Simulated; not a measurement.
# Ga3B2: one candidate structure, part 2 of 2

Where does Ga3B2 go from the start given, A-type sesquioxide type (P-3m1, No. 164)?

DFT PBE, scalar-relativistic, plane waves, PAW. Earlier steps stand in the parts before.

### 4 Full relaxation

Contents of input.yaml:

```yaml
crystal:
  lattice:
    - [3.58264939, 0.0, 0.0]
    - [-1.791324695, 3.1026653846, 0.0]
    - [0.0, 0.0, 6.0301974651]
  atoms:
    - { symbol: Ga, position: [0.0, 0.0, 0.0] }
    - { symbol: Ga, position: [0.3333333333, 0.6666666667, 0.6534707533] }
    - { symbol: Ga, position: [0.6666666667, 0.3333333333, 0.3465292467] }
    - { symbol: B, position: [0.3333333333, 0.6666666667, 0.2472635412] }
    - { symbol: B, position: [0.6666666667, 0.3333333333, 0.7527364588] }
basis:
  ecutwfc: 420
kpoints:
  mp_grid: { grid: [12, 12, 6] }
hamiltonian:
  xc: pbe
scf:
  occupations: { method: gaussian, width: 0.1 }
output:
  forces: true
  stress: true
  eigenvalues: true
  write_density: true
  write_potential: true
  elf: true
  volumetric_format: npy
relax:
  adjacent_minimum: "off"
  f_tol: 0.01
  max_steps: 80
  cell: { stress_tol: 0.05 }
```

Command:

```
$ dft run input.yaml --threads 1 --pin off --max-ram 2560MiB --backend cpu --events-out ev --progress --plain --runs-dir out
```

What it wrote:

```text
Warning: RAYON_NUM_THREADS=1 ignored (pool sized by the plan → 1); use --threads N
[... 9 set-up lines as earlier in the session ...]
Crystal: 5 atoms, lattice volume = 67.030 Å³
Basis set: ecut = 420 eV, 1287 PW (Γ), exchange–correlation on 48×48×90 points (8 copies of the dense FFT grid, shifted against one another)
Bands: 28, of which v1, the nominal top of the filled ones, is band 23 counted from 1 (22 counted from 0)
[... 1 set-up line as earlier in the session ...]
Space group: P-3m1 (ITA 164), of the structure as read, at distance tolerance 4.1e-5 Å
k-points: 100 of 864
[... 8 set-up lines as earlier in the session ...]
SCF iter   1: F=—  HF=-11658.225172 eV  |F-HF|=—  |Δ(HF+E_count)|=         —  Δρ=3.02e-3  dr2=1.13e-2  ethr=1.77e-3  ⟨swp⟩=5.2  Hψ=11292  notcnv=0
preconditioner: auto → Kerker (q_TF=auto, 2.553 Å⁻¹)  [metal: Δε(μ)=0.039 eV  Ē_g=15.120 eV  σ=0.100 eV  W_gap=0.22  n_scr=22 (ndim 8)  ℏωp=30.4 eV  f_vac=0.000  D(μ)=1.49/eV (n_scr^D=2)]
SCF iter   2: F=—  HF=-11658.221713 eV  |F-HF|=—  |Δ(HF+E_count)|=   3.46e-3  Δρ=1.81e-3  dr2=4.13e-3  ethr=2.51e-5  ⟨swp⟩=2.0  Hψ=5284  notcnv=0
SCF iter   3: F=—  HF=-11658.221302 eV  |F-HF|=—  |Δ(HF+E_count)|=   4.11e-4  Δρ=1.07e-3  dr2=1.04e-3  ethr=9.17e-6  ⟨swp⟩=2.0  Hψ=4880  notcnv=0
SCF iter   4: F=—  HF=-11658.220769 eV  |F-HF|=—  |Δ(HF+E_count)|=   5.33e-4  Δρ=3.53e-4  dr2=8.95e-5  ethr=2.30e-6  ⟨swp⟩=2.0  Hψ=4549  notcnv=0
SCF iter   5: F=—  HF=-11658.220760 eV  |F-HF|=—  |Δ(HF+E_count)|=   9.60e-6  Δρ=8.84e-5  dr2=1.23e-5  ethr=1.99e-7  ⟨swp⟩=2.0  Hψ=4908  notcnv=0
SCF iter   6: F=—  HF=-11658.220758 eV  |F-HF|=—  |Δ(HF+E_count)|=   1.42e-6  Δρ=3.15e-5  dr2=1.35e-6  ethr=2.73e-8  ⟨swp⟩=3.0  Hψ=4937  notcnv=0
SCF iter   7: F=—  HF=-11658.220759 eV  |F-HF|=—  |Δ(HF+E_count)|=   2.98e-7  Δρ=2.78e-5  dr2=4.56e-7  ethr=3.00e-9  ⟨swp⟩=2.0  Hψ=4908  notcnv=0
SCF iter   8: F=-11658.220758 eV  HF=-11658.220758 eV  |F-HF|=1.63e-8  |Δ(HF+E_count)|=   2.82e-7  Δρ=9.65e-6  dr2=5.92e-8  ethr=2.22e-10  ⟨swp⟩=9.0  Hψ=20523  notcnv=0
SCF 1 converged in 8 iterations: F = -11658.220758 eV  dr2 = 5.92e-8
relax step   1: F+E_penalty+E_count = -11658.22075839 eV  Δ(F+E_penalty+E_count) = +0.000e0 eV  max|allowed force component| = 6.455e-2 eV/Å  Δτ_max = 0.0000 Å  P = -0.504 GPa  Ω = 67.030 Å³  (8 SCF iters, dr2 threshold 1.00e-7 eV, accepted)
Crystal: 5 atoms, lattice volume = 66.651 Å³
[... 2 set-up lines as earlier in the session ...]
iter 1 solved again at ethr=9.67e-7 eV; its pass at ethr=3.10e-3 eV (dr2=4.35e-4 eV) is discarded
SCF iter   1: F=—  HF=-11658.222601 eV  |F-HF|=—  |Δ(HF+E_count)|=         —  Δρ=7.01e-4  dr2=4.47e-4  ethr=9.67e-7  ⟨swp⟩=2.1  Hψ=13350  notcnv=0
preconditioner: auto → Kerker (q_TF=auto, 2.555 Å⁻¹)  [metal: Δε(μ)=0.050 eV  Ē_g=15.138 eV  σ=0.100 eV  W_gap=0.28  n_scr=22 (ndim 8)  ℏωp=30.5 eV  f_vac=0.000  D(μ)=1.45/eV (n_scr^D=2)]
SCF iter   2: F=—  HF=-11658.222529 eV  |F-HF|=—  |Δ(HF+E_count)|=   7.22e-5  Δρ=3.67e-4  dr2=1.31e-4  ethr=9.67e-7  ⟨swp⟩=1.8  Hψ=2957  notcnv=0
SCF iter   3: F=—  HF=-11658.222501 eV  |F-HF|=—  |Δ(HF+E_count)|=   2.83e-5  Δρ=1.10e-4  dr2=1.29e-5  ethr=2.91e-7  ⟨swp⟩=3.0  Hψ=5083  notcnv=0
SCF iter   4: F=—  HF=-11658.222496 eV  |F-HF|=—  |Δ(HF+E_count)|=   4.89e-6  Δρ=4.23e-5  dr2=3.82e-6  ethr=2.87e-8  ⟨swp⟩=2.0  Hψ=5003  notcnv=0
SCF iter   5: F=-11658.222496 eV  HF=-11658.222496 eV  |F-HF|=1.49e-7  |Δ(HF+E_count)|=   4.40e-7  Δρ=1.59e-5  dr2=4.34e-7  ethr=1.11e-9  ⟨swp⟩=6.7  Hψ=18060  notcnv=0
SCF 2 converged in 5 iterations: F = -11658.222496 eV  dr2 = 4.34e-7
relax step   2: F+E_penalty+E_count = -11658.22249550 eV  Δ(F+E_penalty+E_count) = -1.737e-3 eV  max|allowed force component| = 4.763e-2 eV/Å  Δτ_max = 0.0055 Å  P = -0.080 GPa  Ω = 66.651 Å³  energy of the carried Pulay correction = +2.915e-4 eV  (5 SCF iters, dr2 threshold 5.00e-7 eV, accepted)
Crystal: 5 atoms, lattice volume = 66.468 Å³
iter 1 solved again at ethr=5.44e-7 eV; its pass at ethr=3.10e-3 eV (dr2=2.45e-4 eV) is discarded
SCF iter   1: F=—  HF=-11658.222758 eV  |F-HF|=—  |Δ(HF+E_count)|=         —  Δρ=1.06e-3  dr2=2.39e-4  ethr=5.44e-7  ⟨swp⟩=2.0  Hψ=13748  notcnv=0
preconditioner: auto → Kerker (q_TF=auto, 2.557 Å⁻¹)  [metal: Δε(μ)=0.046 eV  Ē_g=15.157 eV  σ=0.100 eV  W_gap=0.25  n_scr=22 (ndim 8)  ℏωp=30.6 eV  f_vac=0.000  D(μ)=1.23/eV (n_scr^D=2)]
SCF iter   2: F=—  HF=-11658.222741 eV  |F-HF|=—  |Δ(HF+E_count)|=   1.76e-5  Δρ=5.75e-4  dr2=7.68e-5  ethr=5.31e-7  ⟨swp⟩=1.0  Hψ=2800  notcnv=0
SCF iter   3: F=—  HF=-11658.222756 eV  |F-HF|=—  |Δ(HF+E_count)|=   1.51e-5  Δρ=9.35e-5  dr2=4.71e-6  ethr=1.71e-7  ⟨swp⟩=2.8  Hψ=5243  notcnv=0
SCF iter   4: F=—  HF=-11658.222753 eV  |F-HF|=—  |Δ(HF+E_count)|=   2.74e-6  Δρ=4.19e-5  dr2=9.53e-7  ethr=1.05e-8  ⟨swp⟩=2.0  Hψ=5003  notcnv=0
SCF iter   5: F=-11658.222753 eV  HF=-11658.222753 eV  |F-HF|=1.12e-8  |Δ(HF+E_count)|=   1.61e-7  Δρ=9.61e-6  dr2=7.35e-8  ethr=3.15e-10  ⟨swp⟩=6.0  Hψ=18046  notcnv=0
SCF 3 converged in 5 iterations: F = -11658.222753 eV  dr2 = 7.35e-8
relax step   3: F+E_penalty+E_count = -11658.22275292 eV  Δ(F+E_penalty+E_count) = -2.574e-4 eV  max|allowed force component| = 2.658e-2 eV/Å  Δτ_max = 0.0129 Å  P = +0.094 GPa  Ω = 66.468 Å³  energy of the carried Pulay correction = +4.321e-4 eV  (5 SCF iters, dr2 threshold 1.42e-7 eV, accepted)
Crystal: 5 atoms, lattice volume = 66.482 Å³
iter 1 solved again at ethr=2.16e-7 eV; its pass at ethr=3.10e-3 eV (dr2=9.72e-5 eV) is discarded
SCF iter   1: F=—  HF=-11658.223129 eV  |F-HF|=—  |Δ(HF+E_count)|=         —  Δρ=4.58e-4  dr2=9.54e-5  ethr=2.16e-7  ⟨swp⟩=2.0  Hψ=13624  notcnv=0
preconditioner: auto → Kerker (q_TF=auto, 2.556 Å⁻¹)  [metal: Δε(μ)=0.056 eV  Ē_g=15.159 eV  σ=0.100 eV  W_gap=0.31  n_scr=22 (ndim 8)  ℏωp=30.5 eV  f_vac=0.000  D(μ)=1.35/eV (n_scr^D=2)]
SCF iter   2: F=—  HF=-11658.223139 eV  |F-HF|=—  |Δ(HF+E_count)|=   1.05e-5  Δρ=2.52e-4  dr2=3.93e-5  ethr=2.12e-7  ⟨swp⟩=1.0  Hψ=2800  notcnv=0
SCF iter   3: F=—  HF=-11658.223135 eV  |F-HF|=—  |Δ(HF+E_count)|=   4.46e-6  Δρ=4.32e-5  dr2=2.01e-6  ethr=8.73e-8  ⟨swp⟩=2.2  Hψ=3516  notcnv=0
SCF iter   4: F=—  HF=-11658.223134 eV  |F-HF|=—  |Δ(HF+E_count)|=   6.62e-7  Δρ=2.55e-5  dr2=5.96e-7  ethr=4.47e-9  ⟨swp⟩=2.0  Hψ=4976  notcnv=0
SCF iter   5: F=-11658.223134 eV  HF=-11658.223134 eV  |F-HF|=5.30e-8  |Δ(HF+E_count)|=   2.25e-7  Δρ=7.71e-6  dr2=9.45e-8  ethr=4.25e-10  ⟨swp⟩=8.8  Hψ=20013  notcnv=0
SCF 4 converged in 5 iterations: F = -11658.223134 eV  dr2 = 9.45e-8
relax step   4: F+E_penalty+E_count = -11658.22313366 eV  Δ(F+E_penalty+E_count) = -3.807e-4 eV  max|allowed force component| = 2.802e-3 eV/Å  Δτ_max = 0.0050 Å  P = +0.039 GPa  Ω = 66.482 Å³  energy of the carried Pulay correction = +4.211e-4 eV  (5 SCF iters, dr2 threshold 1.91e-7 eV, accepted)
Crystal: 5 atoms, lattice volume = 66.505 Å³
iter 1 solved again at ethr=3.80e-9 eV; its pass at ethr=3.10e-3 eV (dr2=1.71e-6 eV) is discarded
SCF iter   1: F=—  HF=-11658.223103 eV  |F-HF|=—  |Δ(HF+E_count)|=         —  Δρ=4.54e-5  dr2=1.75e-6  ethr=3.80e-9  ⟨swp⟩=2.1  Hψ=13284  notcnv=0
preconditioner: auto → Kerker (q_TF=auto, 2.556 Å⁻¹)  [metal: Δε(μ)=0.056 eV  Ē_g=15.157 eV  σ=0.100 eV  W_gap=0.31  n_scr=22 (ndim 8)  ℏωp=30.5 eV  f_vac=0.000  D(μ)=1.35/eV (n_scr^D=2)]
SCF iter   2: F=—  HF=-11658.223121 eV  |F-HF|=—  |Δ(HF+E_count)|=   1.83e-5  Δρ=2.32e-5  dr2=4.49e-7  ethr=3.80e-9  ⟨swp⟩=1.9  Hψ=3005  notcnv=0
SCF iter   3: F=—  HF=-11658.223121 eV  |F-HF|=—  |Δ(HF+E_count)|=   1.07e-7  Δρ=5.11e-6  dr2=1.77e-8  ethr=9.97e-10  ⟨swp⟩=2.1  Hψ=3583  notcnv=0
SCF iter   4: F=-11658.223121 eV  HF=-11658.223121 eV  |F-HF|=3.17e-9  |Δ(HF+E_count)|=   5.30e-9  Δρ=2.12e-6  dr2=2.91e-9  ethr=1.60e-11  ⟨swp⟩=7.0  Hψ=15894  notcnv=0
SCF 5 converged in 4 iterations: F = -11658.223121 eV  dr2 = 2.91e-9
relax step   5: F+E_penalty+E_count = -11658.22312071 eV  Δ(F+E_penalty+E_count) = +1.295e-5 eV  max|allowed force component| = 1.217e-3 eV/Å  Δτ_max = 0.0002 Å  P = +0.009 GPa  Ω = 66.505 Å³  energy of the carried Pulay correction = +4.036e-4 eV  (4 SCF iters, dr2 threshold 7.21e-9 eV, accepted)
[... 1 set-up line as earlier in the session ...]
iter 1 solved again at ethr=4.27e-7 eV; its pass at ethr=3.10e-3 eV (dr2=1.92e-4 eV) is discarded
SCF iter   1: F=—  HF=-11658.222698 eV  |F-HF|=—  |Δ(HF+E_count)|=         —  Δρ=1.63e-5  dr2=4.76e-8  ethr=4.27e-7  ⟨swp⟩=2.4  Hψ=16809  notcnv=0
eigensolver tolerance schedule: the retry pair's looser diagonalisation over-reported the residual by 4030.47 of it (diagonalisation noise at 1.25 of the residual, at the tolerance the schedule requests for it); recorded, not acted on — ethr = c·dr2/N_el stays at c = 1.0e-1
SCF iter   2: F=—  HF=-11658.222718 eV  |F-HF|=—  |Δ(HF+E_count)|=   1.95e-5  Δρ=1.23e-5  dr2=3.75e-8  ethr=1.06e-10  ⟨swp⟩=2.5  Hψ=5256  notcnv=0
SCF iter   3: F=—  HF=-11658.222718 eV  |F-HF|=—  |Δ(HF+E_count)|=   2.72e-8  Δρ=2.66e-6  dr2=1.93e-9  ethr=8.34e-11  ⟨swp⟩=2.1  Hψ=4727  notcnv=0
SCF iter   4: F=—  HF=-11658.222718 eV  |F-HF|=—  |Δ(HF+E_count)|=   2.45e-9  Δρ=8.00e-7  dr2=4.25e-10  ethr=4.28e-12  ⟨swp⟩=2.0  Hψ=5033  notcnv=0
SCF iter   5: F=—  HF=-11658.222718 eV  |F-HF|=—  |Δ(HF+E_count)|=  1.84e-10  Δρ=4.07e-7  dr2=6.84e-11  ethr=1.00e-12  ⟨swp⟩=2.0  Hψ=5029  notcnv=0
SCF iter   6: F=-11658.222718 eV  HF=-11658.222718 eV  |F-HF|=1.09e-11  |Δ(HF+E_count)|=    0.00e0  Δρ=2.15e-7  dr2=1.91e-11  ethr=1.00e-12  ⟨swp⟩=5.6  Hψ=12567  notcnv=0
SCF 6 converged in 6 iterations: F = -11658.222718 eV  dr2 = 1.91e-11
relax step   6: F+E_penalty+E_count = -11658.22271796 eV  Δ(F+E_penalty+E_count) = +4.028e-4 eV  max|allowed force component| = 1.302e-3 eV/Å  Δτ_max = 0.0000 Å  P = +0.006 GPa  Ω = 66.505 Å³  stress off target by 9.81e-3 GPa  SCF on the basis re-selected at this cell (its energy is not comparable with the rows above)  (6 SCF iters)
basis re-selected at this cell: Δ(F+E_penalty+E_count) = +4.028e-4 eV, ΔP = -0.004 GPa vs the last step (what re-selecting the basis moved, of the pressure what is left beyond the Pulay correction that the steps carried, after the strain that the cell walked since its last selection, with what the two solves' SCF thresholds leave and, on support functions, any second-order correction that the steps lacked; it is no measure of the basis error at this ecutwfc). This SCF's stress stands 9.81e-3 GPa from its target on what of the cell is left free (relax.cell.stress_tol is 5.00e-2 GPa) and its largest allowed force component is 1.30e-3 eV/Å (relax.f_tol is 1.00e-2 eV/Å): within both
SCF converged after 6 iterations
Free energy (F): -11658.222718 eV
Harris-Foulkes:  -11658.222718 eV  (|F-HF|=1.09e-11)
Internal energy: -11658.215981 eV  (E = F + TS)
E sigma→0 (E₀):  -11658.219350 eV
Entropy (-TS):   -0.006737 eV (-1.347 meV/atom)
Fermi energy:    10.157082 eV
--- Per-component energies (eV) ---
  E_band       = -51.054840
  E_kinetic    = 437.204989
  E_local      = -5472.857977  (includes V_loc(G=0)·N_el)
  E_nonlocal   = 1297.812894
  E_hartree    = 2586.187454
  E_xc         = -269.872138
  E_vxc        = -248.238507  (∫ρ·V_xc dr)
  E_paw        = -6122.639691  (= ΣΔE_a)
  E_vpaw       = -1237.350631  (= ΣTr[D̂ρ^β])
  E_aug_tail   = -0.000343  (compensation charges beyond the density's cutoff)
  E_ewald      = -4114.051170
  E_smearing   = -0.006737  (= −TS)
  E_closure    = 0.000000  (closes the sum)
  Σ components = -11658.222718   (vs F -11658.222718, Δ=0.00e0)
--- Forces (eV/Å), atoms counted from 1 ---
  atom   1  Ga    -0.00000000     0.00000000     0.00000000
  atom   2  Ga     0.00000000     0.00000000    -0.00130162
  atom   3  Ga     0.00000000    -0.00000000     0.00130162
  atom   4  B     -0.00000000     0.00000000    -0.00058725
  atom   5  B      0.00000000     0.00000000     0.00058725
  max |Σ_I F_I| component: 1.85e-17 eV/Å
--- Stress (GPa, compression-positive) ---
        0.009806      -0.000000       0.000000
       -0.000000       0.009806       0.000000
       -0.000000       0.000000      -0.002357
  P = ⅓ Tr σ = 0.0058 GPa (0.058 kbar)
--- Band table (eV; the first three rows and the last of 100) ---
  k-point 0: bands = ["-4.6124", "-4.6124", "-4.5647", "-4.5606", "-4.5499", "-4.5499", "-4.4456", "-4.4456", "-4.3651", "-4.3651", "-4.2686", "-4.2686", "-4.2539", "-4.1525", "-4.1525", "-2.2311", "1.2637", "2.4958", "10.3638", "10.3638", "11.4706", "11.4706", "11.5442", "13.6604", "13.7070", "14.5231", "14.5231", "16.4663"]
  k-point 1: bands = ["-4.6023", "-4.6023", "-4.5993", "-4.5574", "-4.5574", "-4.5209", "-4.4337", "-4.4337", "-4.3868", "-4.3868", "-4.2732", "-4.2732", "-4.2573", "-4.1405", "-4.1405", "-2.1255", "0.5266", "3.4408", "10.4001", "10.4001", "10.4747", "11.4630", "11.4630", "13.6559", "14.4134", "14.4134", "14.4903", "15.8509"]
  k-point 2: bands = ["-4.6237", "-4.5781", "-4.5781", "-4.5669", "-4.5669", "-4.4852", "-4.4353", "-4.4353", "-4.4090", "-4.4090", "-4.2837", "-4.2837", "-4.2651", "-4.1208", "-4.1208", "-1.8173", "-0.3936", "4.9836", "8.6606", "10.4805", "10.4805", "11.4385", "11.4385", "13.8167", "14.2247", "14.2247", "15.1552", "15.3564"]
  k-point 99: bands = ["-4.6192", "-4.6192", "-4.5280", "-4.5135", "-4.5135", "-4.4785", "-4.4409", "-4.4409", "-4.3508", "-4.3318", "-4.3318", "-4.2757", "-4.2369", "-4.2369", "-4.1787", "2.8347", "2.8347", "3.9844", "3.9844", "4.1565", "5.2460", "10.0501", "10.0501", "12.3112", "12.8505", "12.8505", "14.0843", "18.0400"]
--- Relaxed structure (5 steps of the walk, 5 accepted, 1 SCFs on fresh bases) ---
  F+E_penalty+E_count = -11658.22271796 eV   max|allowed force component| = 1.302e-3 eV/Å   (the final SCF, on the basis selected at the relaxed cell)
  cell:  # Å, volume = 66.5051 Å³
    - [3.5735164054543147, 3.8784409488822834e-33, 2.4370280981534492e-18]
    - [-1.7867582027271574, 3.0947559879638886, -1.218514049076726e-18]
    - [4.101925435646777e-18, -7.266640668136425e-34, 6.013572884802139]
  atoms:
    - { symbol: Ga, position: [-1.034306123542816e-34, -4.603777285100318e-35, 5.573659493171055e-20] }
    - { symbol: Ga, position: [0.3333333333333333, 0.6666666666666666, 0.6514382813075283] }
    - { symbol: Ga, position: [0.6666666666666666, 0.3333333333333333, 0.3485617186924718] }
    - { symbol: B, position: [0.3333333333333333, 0.6666666666666666, 0.24559018511503358] }
    - { symbol: B, position: [0.6666666666666666, 0.3333333333333333, 0.7544098148849665] }
```

Run time: 87 s. Hardware: 1 thread of Intel Xeon Platinum 8259CL at 2.50GHz (Skylake/Cascade Lake), shared host; peak memory 0.51 GiB.

The steps of the relaxation:

```
step  E - E(step 1) (eV/cell)  largest force component (eV/Å)  pressure (GPa)  volume (Å³)
   1                   0.0000                          0.0646           -0.50        67.03
   2                  -0.0017                          0.0476           -0.08        66.65
   3                  -0.0020                          0.0266            0.09        66.47
   4                  -0.0024                          0.0028            0.04        66.48
   5                  -0.0024                          0.0012            0.01        66.51
   6                  -0.0020                          0.0013            0.01        66.51
```

Step 1 is the start. Step 6 repeats the geometry before it on a plane-wave basis chosen anew for that cell, so its energy need not be comparable with the rows above.

|  | before | after | change |
| --- | --- | --- | --- |
| a (Å) | 3.583 | 3.574 | -0.3 % |
| b (Å) | 3.583 | 3.574 | -0.3 % |
| c (Å) | 6.030 | 6.014 | -0.3 % |
| volume (Å³/atom) | 13.41 | 13.30 | -0.8 % |
| shortest distance (Å) | 2.153 | 2.154 | 0.0 % |
| space group (0.01 Å) | P-3m1 | P-3m1 | same |

The run keeps the 12 symmetry operations of the start, so it could not have lowered the symmetry.

Density in a lattice plane of the grid's cell (edges 3.57 and 6.01 Å, at 0.333 of the third edge), which holds Ga and B.

Ten even steps from '0' (0.08 e/Å³) to '9' (42.11 e/Å³):
```
00000000000000
00000000000000
00000000000000
00000000000000
00000000000000
00000000000000
00000000000000
00000000000000
00000000000000
00000000000000
00000000000000
00000000143000
00000000398100
00000000143000
00000000000000
00000000000000
00000000000000
00000000000000
00000000000000
00000000000000
```
Columns run along the first of these edges and rows up along the second, over one cell in 14 and 20 even steps from the bottom left corner. Atoms in the plane (fractional): Ga at (0.67, 0.35), B at (0.67, 0.75).

ELF in the same plane.

Ten even steps from ' ' (0.01) to '@' (0.74):
```
------------==++++**++++++==
==--------++**%%%%%%%%%%##**
**==----==**%%@@%%****%%@@%%
##++--==++%%@@@@==....++@@@@
##++--==++%%@@%%::    ==@@@@
**==----++##@@@@==..::**@@@@
++------==**%%@@%%####%%@@%%
==--------++####%%%%%%%%##**
==--::----==++++++++++++++==
----::::--------------------
==--------------::....::----
========++==--::      ..::--
++********==--..  --..  ::--
**########++==::      ..--==
##%%%%%%%%**==--::::::::--++
####%%%%##**++----------==++
****####**++==--::::::::--==
==++++++++==--....    ..::--
------------::....    ..::--
--------------::::::::::::--
```
Columns run along the first of these edges and rows up along the second, over one cell in 14 and 20 even steps from the bottom left corner. Atoms in the plane (fractional): Ga at (0.67, 0.35), B at (0.67, 0.75).

Both are smooth fields of the valence electrons: close to the nuclei they are not physical.

Maxima of ELF outside the ion cores: 0.80 on the B–Ga line, 0.9 Å from B.

### 5 Variant: structure, mp_grid.grid [6, 6, 3], spin_polarized true

Contents of input.yaml:

```yaml
crystal:
  lattice:
    - [3.5735164055, 0.0, 0.0]
    - [-1.7867582027, 3.094755988, 0.0]
    - [0.0, 0.0, 6.0135728848]
  atoms:
    - { symbol: Ga, position: [0.0, 0.0, 0.0], spin: 0.2 }
    - { symbol: Ga, position: [0.3333333333, 0.6666666667, 0.6514382813], spin: 0.2 }
    - { symbol: Ga, position: [0.6666666667, 0.3333333333, 0.3485617187], spin: 0.2 }
    - { symbol: B, position: [0.3333333333, 0.6666666667, 0.2455901851], spin: 0.2 }
    - { symbol: B, position: [0.6666666667, 0.3333333333, 0.7544098149], spin: 0.2 }
basis:
  ecutwfc: 420
kpoints:
  mp_grid: { grid: [6, 6, 3] }
hamiltonian:
  xc: pbe
scf:
  occupations: { method: gaussian, width: 0.1 }
output:
  forces: true
  eigenvalues: true
  stress: true
magnetization:
  spin_polarized: true
```

Command:

```
$ dft run input.yaml --threads 1 --pin off --max-ram 2560MiB --backend cpu --events-out ev --progress --plain --runs-dir out
```

What it wrote, cut to the lines that bear on the results:

```text
Warning: RAYON_NUM_THREADS=1 ignored (pool sized by the plan → 1); use --threads N
[...]
[... 4 set-up lines as earlier in the session ...]
[...]
Crystal: 5 atoms, lattice volume = 66.505 Å³
Basis set: ecut = 420 eV, 1287 PW (Γ), exchange–correlation on 48×48×90 points (8 copies of the dense FFT grid, shifted against one another)
[...]
WARN: the starting moments were not kept: the SCF closed with an absolute magnetisation of 2.9e-6 μB, where they sum to 1 μB in size (5 sites). That is at most 0.1 of that sum. Measured as dr2_m measures the in/out step, that magnetisation stands 8.7e-13 eV from none, at or under the [...]
Fermi energy:    10.015044 eV
[...]
--- Forces (eV/Å), atoms counted from 1 ---
  atom   1  Ga    -0.00000000     0.00000000     0.00000000
  atom   2  Ga    -0.00000000     0.00000000    -0.08075265
  atom   3  Ga     0.00000000    -0.00000000     0.08075265
  atom   4  B      0.00000000    -0.00000000    -0.00619231
  atom   5  B     -0.00000000     0.00000000     0.00619231
[...]
--- Stress (GPa, compression-positive) ---
       -2.125743      -0.000000       0.000000
        0.000000      -2.125743       0.000000
        0.000000       0.000000       3.640521
  P = ⅓ Tr σ = -0.2037 GPa (-2.037 kbar)
--- Band table (eV; the first three rows and the last of 34) ---
[... band rows left out ...]
[...]
```

Run time: 10 s. Hardware: 1 thread of Intel Xeon Platinum 8259CL at 2.50GHz (Skylake/Cascade Lake), shared host; peak memory 0.4 GiB.

| run | ending | energy change | pressure (GPa) | gap (eV) | force (eV/Å) | cycles | time |
| --- | --- | --- | --- | --- | --- | --- | --- |
| step 4 | converged | 0 | 0.0 | 0.00 | 0.00 | - | 87 s |
| variant | converged | +2.1 meV/atom | -0.2 | 0.00 | 0.08 | 15 | 10 s |


### 6 Results

The summary covers parts 1 to 2. Changes of volume or cell count from the first structure of part 1.

Formation energies count from the elements, computed with the same settings in runs not shown here.

```
                          quantity                                                                       value
                              cell  a = 3.574 Å, b = 3.574 Å, c = 6.014 Å, α = 90.00°, β = 90.00°, γ = 120.00°
                       space group                                                             P-3m1 (No. 164)
                            volume                                                               13.30 Å³/atom
                   gap on the mesh                                                                none (metal)
formation energy from the elements                                                              +0.534 eV/atom
```

**Reading.** The space group stayed P-3m1, and from the first guess the volume went from 12.84 to 13.30 Å³/atom. The formation energy of +0.53 eV/atom is positive, so the elements lie lower than this structure; another structure of the compound can lie lower.
